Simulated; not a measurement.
# Cd: candidate structures, part 4 of 4

Aim: relax 2 candidate structures of Cd by the same steps and rank them by energy.

DFT PBE, scalar-relativistic, plane waves, PAW.

## Step 8: The relaxation (candidate B)

File input.yaml:

```yaml
crystal:
  lattice:
    - [-2.9263508591, 2.9263508591, 1.494438107]
    - [2.9263508591, -2.9263508591, 1.494438107]
    - [2.9263508591, 2.9263508591, -1.494438107]
  atoms:
    - { symbol: Cd, position: [0.0, 0.0, 0.0] }
    - { symbol: Cd, position: [0.75, 0.25, 0.5] }
basis:
  ecutwfc: 420
kpoints:
  mp_grid: { grid: [20, 20, 20] }
hamiltonian:
  xc: pbe
scf:
  occupations: { method: gaussian, width: 0.1 }
output:
  forces: true
  stress: true
  eigenvalues: true
relax:
  adjacent_minimum: "off"
  f_tol: 0.01
  max_steps: 80
  cell: { stress_tol: 0.05 }
```

The program printed:

```text
Warning: RAYON_NUM_THREADS=1 ignored (pool sized by the plan → 1); use --threads N
Engine: dft, x86_64-unknown-linux-gnu
Pseudopotentials: kind: paw
Pseudopotential: Cd, paw, valence charge 20, recommended cutoff 420 eV (normal), Cd.paw
Functional definition: PBE
  parameter kappa = 0.804
  parameter beta = 0.06672455060314922
  exchange = pbe_x(kappa = kappa, mu = beta*pi^2/3)
  correlation = pbe_c(beta = beta)
Crystal: 2 atoms, lattice volume = 51.191 Å³
Basis set: ecut = 420 eV, 1005 PW (Γ), exchange–correlation on 60×60×60 points (8 copies of the dense FFT grid, shifted against one another)
Bands: 24, of which v1, the nominal top of the filled ones, is band 20 counted from 1 (19 counted from 0)
Symmetry: 16 space group operations
Space group: I41/amd (ITA 141), of the structure as read, at distance tolerance 3.7e-5 Å
k-points: 641 of 8000
Non-local potential: Cd, projectors of the file, l = 0: 3, l = 1: 2, l = 2: 2, l = 3: 1
PAW form: soft (Blöchl's): semilocal exchange-correlation on the pseudo side does not see the compensation charge
PAW one-centre angular grid: Cd, 590 points (default); XC on 64 Gauss nodes
Initial density: superposition of atomic densities (neutral atoms: chi_scale 0, normalization atom), corrected by the library's trained network
Initial wavefunctions: pseudopotential atomic-orbital guess
Functional: x = pbe(κ = 0.804, μ = 0.2195149727645171), c = pbe(β = 0.06672455060314922)
SCF iter   1: F=—  HF=-16508.710101 eV  |F-HF|=—  |Δ(HF+E_count)|=         —  Δρ=8.00e-4  dr2=3.93e-4  ethr=1.77e-3  ⟨swp⟩=5.7  Hψ=59445  notcnv=0
preconditioner: auto → Kerker (q_TF=auto, 2.618 Å⁻¹)  [metal: Δε(μ)=0.010 eV  Ē_g=12.329 eV  σ=0.100 eV  W_gap=0.06  n_scr=16 (ndim 8)  ℏωp=25.4 eV  f_vac=0.000  D(μ)=0.81/eV (n_scr^D=4)]
SCF iter   2: F=—  HF=-16508.710687 eV  |F-HF|=—  |Δ(HF+E_count)|=   5.86e-4  Δρ=5.34e-4  dr2=1.83e-4  ethr=9.82e-7  ⟨swp⟩=2.2  Hψ=28397  notcnv=0
SCF iter   3: F=—  HF=-16508.710690 eV  |F-HF|=—  |Δ(HF+E_count)|=   3.11e-6  Δρ=1.11e-4  dr2=8.06e-6  ethr=4.58e-7  ⟨swp⟩=2.4  Hψ=22706  notcnv=0
SCF iter   4: F=—  HF=-16508.710724 eV  |F-HF|=—  |Δ(HF+E_count)|=   3.43e-5  Δρ=3.43e-5  dr2=5.00e-7  ethr=2.01e-8  ⟨swp⟩=2.6  Hψ=22563  notcnv=0
iter 5 did not close the SCF: its close was put off for the readings that it lacked (scf_convergence_deferred on its scf_iter line)
SCF iter   5: F=-16508.710725 eV  HF=-16508.710725 eV  |F-HF|=4.27e-9  |Δ(HF+E_count)|=   3.15e-7  Δρ=1.00e-5  dr2=2.99e-8  ethr=1.25e-9  ⟨swp⟩=2.0  Hψ=23005  notcnv=0
SCF iter   6: F=-16508.710725 eV  HF=-16508.710725 eV  |F-HF|=2.91e-10  |Δ(HF+E_count)|=   1.37e-8  Δρ=2.26e-6  dr2=2.08e-9  ethr=7.48e-11  ⟨swp⟩=2.4  Hψ=52090  notcnv=0
SCF 1 converged in 6 iterations: F = -16508.710725 eV  dr2 = 2.08e-9
relax step   1: F+E_penalty+E_count = -16508.71072476 eV  Δ(F+E_penalty+E_count) = +0.000e0 eV  max|allowed force component| = 8.674e-19 eV/Å  Δτ_max = 0.0000 Å  P = +0.261 GPa  Ω = 51.191 Å³  (6 SCF iters, dr2 threshold 1.00e-7 eV, accepted)
Crystal: 2 atoms, lattice volume = 51.528 Å³
Initial density: handed on by an earlier stage of this run
Initial wavefunctions: those handed on with the density
iter 1 solved again at ethr=2.82e-8 eV; its pass at ethr=3.10e-3 eV (dr2=1.13e-5 eV) is discarded
SCF iter   1: F=—  HF=-16508.710978 eV  |F-HF|=—  |Δ(HF+E_count)|=         —  Δρ=2.62e-4  dr2=4.21e-5  ethr=2.82e-8  ⟨swp⟩=3.1  Hψ=80454  notcnv=0
eigensolver tolerance schedule calibrated: the retry pair's looser diagonalisation under-reported the residual by θ = 0.73 (0.15/decade); ethr = c·dr2/N_el runs at the constant in force after the calibration composes with the one it found (an armed cap, an earlier calibration), c = 4.7e-2
preconditioner: auto → Kerker (q_TF=auto, 2.616 Å⁻¹)  [metal: Δε(μ)=0.006 eV  Ē_g=12.292 eV  σ=0.100 eV  W_gap=0.03  n_scr=16 (ndim 8)  ℏωp=25.3 eV  f_vac=0.000  D(μ)=0.81/eV (n_scr^D=4)]
SCF iter   2: F=—  HF=-16508.710997 eV  |F-HF|=—  |Δ(HF+E_count)|=   1.95e-5  Δρ=1.17e-4  dr2=1.02e-5  ethr=2.82e-8  ⟨swp⟩=2.3  Hψ=24914  notcnv=0
SCF iter   3: F=—  HF=-16508.710995 eV  |F-HF|=—  |Δ(HF+E_count)|=   2.48e-6  Δρ=4.70e-5  dr2=1.52e-6  ethr=1.22e-8  ⟨swp⟩=2.2  Hψ=21988  notcnv=0
SCF iter   4: F=-16508.710995 eV  HF=-16508.710995 eV  |F-HF|=1.39e-8  |Δ(HF+E_count)|=   7.34e-8  Δρ=1.33e-5  dr2=7.53e-8  ethr=2.37e-10  ⟨swp⟩=2.1  Hψ=54114  notcnv=0
SCF 2 converged in 4 iterations: F = -16508.710995 eV  dr2 = 7.53e-8
relax step   2: F+E_penalty+E_count = -16508.71099470 eV  Δ(F+E_penalty+E_count) = -2.699e-4 eV  max|allowed force component| = 2.602e-18 eV/Å  Δτ_max = 0.0000 Å  P = +0.046 GPa  Ω = 51.528 Å³  energy of the carried Pulay correction = -1.135e-4 eV  (4 SCF iters, dr2 threshold 2.00e-7 eV, accepted)
Crystal: 2 atoms, lattice volume = 51.623 Å³
iter 1 solved again at ethr=2.18e-8 eV; its pass at ethr=3.10e-3 eV (dr2=8.72e-6 eV) is discarded
SCF iter   1: F=—  HF=-16508.711006 eV  |F-HF|=—  |Δ(HF+E_count)|=         —  Δρ=1.03e-4  dr2=7.05e-6  ethr=2.18e-8  ⟨swp⟩=2.8  Hψ=74995  notcnv=0
preconditioner: auto → Kerker (q_TF=auto, 2.615 Å⁻¹)  [metal: Δε(μ)=0.007 eV  Ē_g=12.279 eV  σ=0.100 eV  W_gap=0.04  n_scr=16 (ndim 8)  ℏωp=25.3 eV  f_vac=0.000  D(μ)=0.81/eV (n_scr^D=4)]
SCF iter   2: F=—  HF=-16508.711034 eV  |F-HF|=—  |Δ(HF+E_count)|=   2.86e-5  Δρ=6.03e-5  dr2=2.59e-6  ethr=1.76e-8  ⟨swp⟩=2.0  Hψ=21941  notcnv=0
SCF iter   3: F=—  HF=-16508.711034 eV  |F-HF|=—  |Δ(HF+E_count)|=   2.45e-7  Δρ=2.23e-5  dr2=3.82e-7  ethr=6.49e-9  ⟨swp⟩=1.0  Hψ=15384  notcnv=0
SCF iter   4: F=-16508.711034 eV  HF=-16508.711034 eV  |F-HF|=3.73e-9  |Δ(HF+E_count)|=   1.41e-8  Δρ=5.88e-6  dr2=1.69e-8  ethr=1.40e-10  ⟨swp⟩=2.7  Hψ=54322  notcnv=0
SCF 3 converged in 4 iterations: F = -16508.711034 eV  dr2 = 1.69e-8
relax step   3: F+E_penalty+E_count = -16508.71103419 eV  Δ(F+E_penalty+E_count) = -3.949e-5 eV  max|allowed force component| = 3.469e-18 eV/Å  Δτ_max = 0.0000 Å  P = -0.012 GPa  Ω = 51.623 Å³  energy of the carried Pulay correction = -1.454e-4 eV  (4 SCF iters, dr2 threshold 5.61e-8 eV, accepted)
Crystal: 2 atoms, lattice volume = 51.632 Å³
Basis set: ecut = 420 eV, 1013 PW (Γ), exchange–correlation on 60×60×60 points (8 copies of the dense FFT grid, shifted against one another)
iter 1 solved again at ethr=2.37e-8 eV; its pass at ethr=3.10e-3 eV (dr2=9.48e-6 eV) is discarded
SCF iter   1: F=—  HF=-16508.711029 eV  |F-HF|=—  |Δ(HF+E_count)|=         —  Δρ=6.47e-5  dr2=2.78e-6  ethr=2.37e-8  ⟨swp⟩=2.0  Hψ=73572  notcnv=0
preconditioner: auto → Kerker (q_TF=auto, 2.615 Å⁻¹)  [metal: Δε(μ)=0.018 eV  Ē_g=12.276 eV  σ=0.100 eV  W_gap=0.10  n_scr=16 (ndim 8)  ℏωp=25.3 eV  f_vac=0.000  D(μ)=0.80/eV (n_scr^D=4)]
SCF iter   2: F=—  HF=-16508.711062 eV  |F-HF|=—  |Δ(HF+E_count)|=   3.23e-5  Δρ=4.55e-5  dr2=1.44e-6  ethr=6.95e-9  ⟨swp⟩=1.0  Hψ=15386  notcnv=0
SCF iter   3: F=—  HF=-16508.711062 eV  |F-HF|=—  |Δ(HF+E_count)|=   3.06e-8  Δρ=1.18e-5  dr2=7.87e-8  ethr=3.61e-9  ⟨swp⟩=1.4  Hψ=18239  notcnv=0
SCF iter   4: F=—  HF=-16508.711062 eV  |F-HF|=—  |Δ(HF+E_count)|=   1.64e-8  Δρ=3.99e-6  dr2=7.26e-9  ethr=1.97e-10  ⟨swp⟩=2.2  Hψ=25205  notcnv=0
SCF iter   5: F=—  HF=-16508.711062 eV  |F-HF|=—  |Δ(HF+E_count)|=   1.06e-9  Δρ=7.94e-7  dr2=3.44e-10  ethr=1.82e-11  ⟨swp⟩=2.4  Hψ=24088  notcnv=0
SCF iter   6: F=—  HF=-16508.711062 eV  |F-HF|=—  |Δ(HF+E_count)|=  1.75e-10  Δρ=2.75e-7  dr2=4.47e-11  ethr=1.00e-12  ⟨swp⟩=2.2  Hψ=18693  notcnv=0
SCF iter   7: F=-16508.711062 eV  HF=-16508.711062 eV  |F-HF|=7.28e-12  |Δ(HF+E_count)|=  2.18e-11  Δρ=6.42e-8  dr2=2.21e-12  ethr=1.00e-12  ⟨swp⟩=5.0  Hψ=57856  notcnv=0
SCF 4 converged in 7 iterations: F = -16508.711062 eV  dr2 = 2.21e-12
relax step   4: F+E_penalty+E_count = -16508.71106168 eV  Δ(F+E_penalty+E_count) = -2.749e-5 eV  max|allowed force component| = 8.674e-19 eV/Å  Δτ_max = 0.0000 Å  P = -0.016 GPa  Ω = 51.632 Å³  energy of the carried Pulay correction = -1.486e-4 eV  (7 SCF iters, accepted)
Initial wavefunctions: pseudopotential atomic-orbital guess (no wavefunctions were taken with the density)
iter 1 solved again at ethr=2.76e-9 eV; its pass at ethr=3.10e-3 eV (dr2=1.11e-6 eV) is discarded
SCF iter   1: F=—  HF=-16508.711181 eV  |F-HF|=—  |Δ(HF+E_count)|=         —  Δρ=2.48e-5  dr2=5.41e-8  ethr=2.76e-9  ⟨swp⟩=3.8  Hψ=101607  notcnv=0
SCF iter   2: F=—  HF=-16508.711211 eV  |F-HF|=—  |Δ(HF+E_count)|=   2.96e-5  Δρ=1.21e-5  dr2=1.38e-8  ethr=1.35e-10  ⟨swp⟩=2.2  Hψ=26661  notcnv=0
SCF iter   3: F=—  HF=-16508.711211 eV  |F-HF|=—  |Δ(HF+E_count)|=   2.02e-8  Δρ=3.01e-6  dr2=1.16e-9  ethr=3.44e-11  ⟨swp⟩=2.6  Hψ=23659  notcnv=0
SCF iter   4: F=-16508.711211 eV  HF=-16508.711211 eV  |F-HF|=7.28e-12  |Δ(HF+E_count)|=  9.75e-10  Δρ=2.66e-7  dr2=1.54e-11  ethr=1.00e-12  ⟨swp⟩=4.0  Hψ=69666  notcnv=0
SCF 5 converged in 4 iterations: F = -16508.711211 eV  dr2 = 1.54e-11
relax step   5: F+E_penalty+E_count = -16508.71121082 eV  Δ(F+E_penalty+E_count) = -1.491e-4 eV  max|allowed force component| = 3.469e-18 eV/Å  Δτ_max = 0.0000 Å  P = -0.018 GPa  Ω = 51.632 Å³  stress off target by 2.47e-2 GPa  SCF on the basis re-selected at this cell (its energy is not comparable with the rows above)  (4 SCF iters)
basis re-selected at this cell: Δ(F+E_penalty+E_count) = -1.491e-4 eV, ΔP = -0.001 GPa vs the last step (what re-selecting the basis moved, of the pressure what is left beyond the Pulay correction that the steps carried, after the strain that the cell walked since its last selection, with what the two solves' SCF thresholds leave and, on support functions, any second-order correction that the steps lacked; it is no measure of the basis error at this ecutwfc). This SCF's stress stands 2.47e-2 GPa from its target on what of the cell is left free (relax.cell.stress_tol is 5.00e-2 GPa) and its largest allowed force component is 3.47e-18 eV/Å (relax.f_tol is 1.00e-2 eV/Å): within both
SCF converged after 4 iterations
Free energy (F): -16508.711211 eV
Harris-Foulkes:  -16508.711211 eV  (|F-HF|=7.28e-12)
Internal energy: -16508.707195 eV  (E = F + TS)
E sigma→0 (E₀):  -16508.709203 eV
Entropy (-TS):   -0.004016 eV (-2.008 meV/atom)
Fermi energy:    11.505425 eV
--- Per-component energies (eV) ---
  E_band       = -901.665373
  E_kinetic    = 1009.445021
  E_local      = -6540.904271  (includes V_loc(G=0)·N_el)
  E_nonlocal   = 63.856336
  E_hartree    = 3043.386817
  E_xc         = -353.481812
  E_vxc        = -443.223285  (∫ρ·V_xc dr)
  E_paw        = -8164.508134  (= ΣΔE_a)
  E_vpaw       = -1077.612922  (= ΣTr[D̂ρ^β])
  E_aug_tail   = 0.000027  (compensation charges beyond the density's cutoff)
  E_ewald      = -5566.501179
  E_smearing   = -0.004016  (= −TS)
  E_closure    = -0.000000  (closes the sum)
  Σ components = -16508.711211   (vs F -16508.711211, Δ=0.00e0)
--- Forces (eV/Å), atoms counted from 1 ---
  atom   1  Cd    -0.00000000    -0.00000000     0.00000000
  atom   2  Cd    -0.00000000     0.00000000     0.00000000
  max |Σ_I F_I| component: 3.47e-18 eV/Å
--- Stress (GPa, compression-positive) ---
       -0.024668       0.000000       0.000000
        0.000000      -0.024668       0.000000
        0.000000       0.000000      -0.003621
  P = ⅓ Tr σ = -0.0177 GPa (-0.177 kbar)
--- Band table (eV; the first three rows and the last of 641) ---
  k-point 0: bands = ["-91.2506", "-91.2473", "-52.3141", "-52.3141", "-52.2882", "-52.2882", "-52.2820", "-52.2814", "2.1615", "2.2859", "2.2946", "2.3017", "3.1378", "3.1378", "3.1521", "3.1521", "3.3200", "3.5854", "3.8674", "12.8190", "12.8190", "13.6122", "17.2944", "21.6231"]
  k-point 1: bands = ["-91.2506", "-91.2474", "-52.3139", "-52.3139", "-52.2885", "-52.2884", "-52.2819", "-52.2814", "2.1671", "2.2928", "2.2934", "2.3003", "3.1352", "3.1393", "3.1529", "3.1537", "3.3158", "3.5765", "3.8920", "12.3625", "12.8550", "14.0086", "17.4078", "21.4462"]
  k-point 2: bands = ["-91.2505", "-91.2474", "-52.3135", "-52.3134", "-52.2892", "-52.2889", "-52.2816", "-52.2813", "2.1837", "2.2899", "2.2960", "2.3136", "3.1271", "3.1437", "3.1549", "3.1584", "3.3027", "3.5510", "3.9662", "11.6365", "12.9623", "14.5479", "17.7547", "20.9986"]
  k-point 640: bands = ["-91.2490", "-91.2490", "-52.3165", "-52.3165", "-52.2861", "-52.2861", "-52.2817", "-52.2817", "2.2738", "2.2738", "2.5621", "2.5621", "2.9582", "2.9582", "3.1561", "3.1561", "3.1727", "3.1727", "8.8701", "8.8701", "9.3897", "9.3897", "22.2054", "22.2054"]
--- Relaxed structure (4 steps of the walk, 4 accepted, 1 SCFs on fresh bases) ---
  F+E_penalty+E_count = -16508.71121082 eV   max|allowed force component| = 3.469e-18 eV/Å   (the final SCF, on the basis selected at the relaxed cell)
  cell:  # Å, volume = 51.6319 Å³
    - [-2.9283901867068804, 2.9283901867068804, 1.5052216138980672]
    - [2.9283901867068804, -2.9283901867068804, 1.5052216138980672]
    - [2.9283901867068804, 2.9283901867068804, -1.5052216138980672]
  atoms:
    - { symbol: Cd, position: [-8.226670506708979e-36, -8.226670506708979e-36, -1.6453341013417958e-35] }
    - { symbol: Cd, position: [0.7500000000000001, 0.24999999999999994, 0.5000000000000001] }
```

It took 80 s on 1 thread of an x86-64 CPU, shared host; peak memory 0.84 GiB.

Step by step:

```csv
step,energy from step 1 (eV/cell),largest force component (eV/Å),pressure (GPa),volume (Å³)
1,0.0000,0.0000,0.26,51.19
2,-0.0003,0.0000,0.05,51.53
3,-0.0003,0.0000,-0.01,51.62
4,-0.0003,0.0000,-0.02,51.63
5,-0.0005,0.0000,-0.02,51.63
```

Step 1 is the start. Step 5 repeats the geometry before it on a plane-wave basis chosen anew for that cell, so its energy need not be comparable with the rows above.

Lengths and angles in the start's conventional setting:

|  | before | after | change |
| --- | --- | --- | --- |
| a (Å) | 5.853 | 5.857 | +0.1 % |
| b (Å) | 5.853 | 5.857 | +0.1 % |
| c (Å) | 2.989 | 3.010 | +0.7 % |
| volume (Å³/atom) | 25.60 | 25.82 | +0.9 % |
| shortest distance (Å) | 2.989 | 3.010 | +0.7 % |
| space group (0.01 Å) | I4_1/amd | I4_1/amd | same |

The run keeps the 16 symmetry operations of the start, so it could not have lowered the symmetry.

## Step 9: Ranking

This closing draws on all 4 parts.

| candidate | start | space group at the end | atoms | volume (Å³/atom) | energy above the lowest (meV/atom) | gap on the mesh (eV) |
| --- | --- | --- | --- | --- | --- | --- |
| A | grey arsenic (A7) type (R-3m, No. 166) | R-3m | 1 | 23.02 | 0.0 | 0.00 |
| B | beta-tin type (I4_1/amd, No. 141) | I4_1/amd | 2 | 25.82 | 93.6 | 0.00 |

In words: A (R-3m) is lowest, 94 meV/atom under B. Other structures, not tried here, may lie lower.
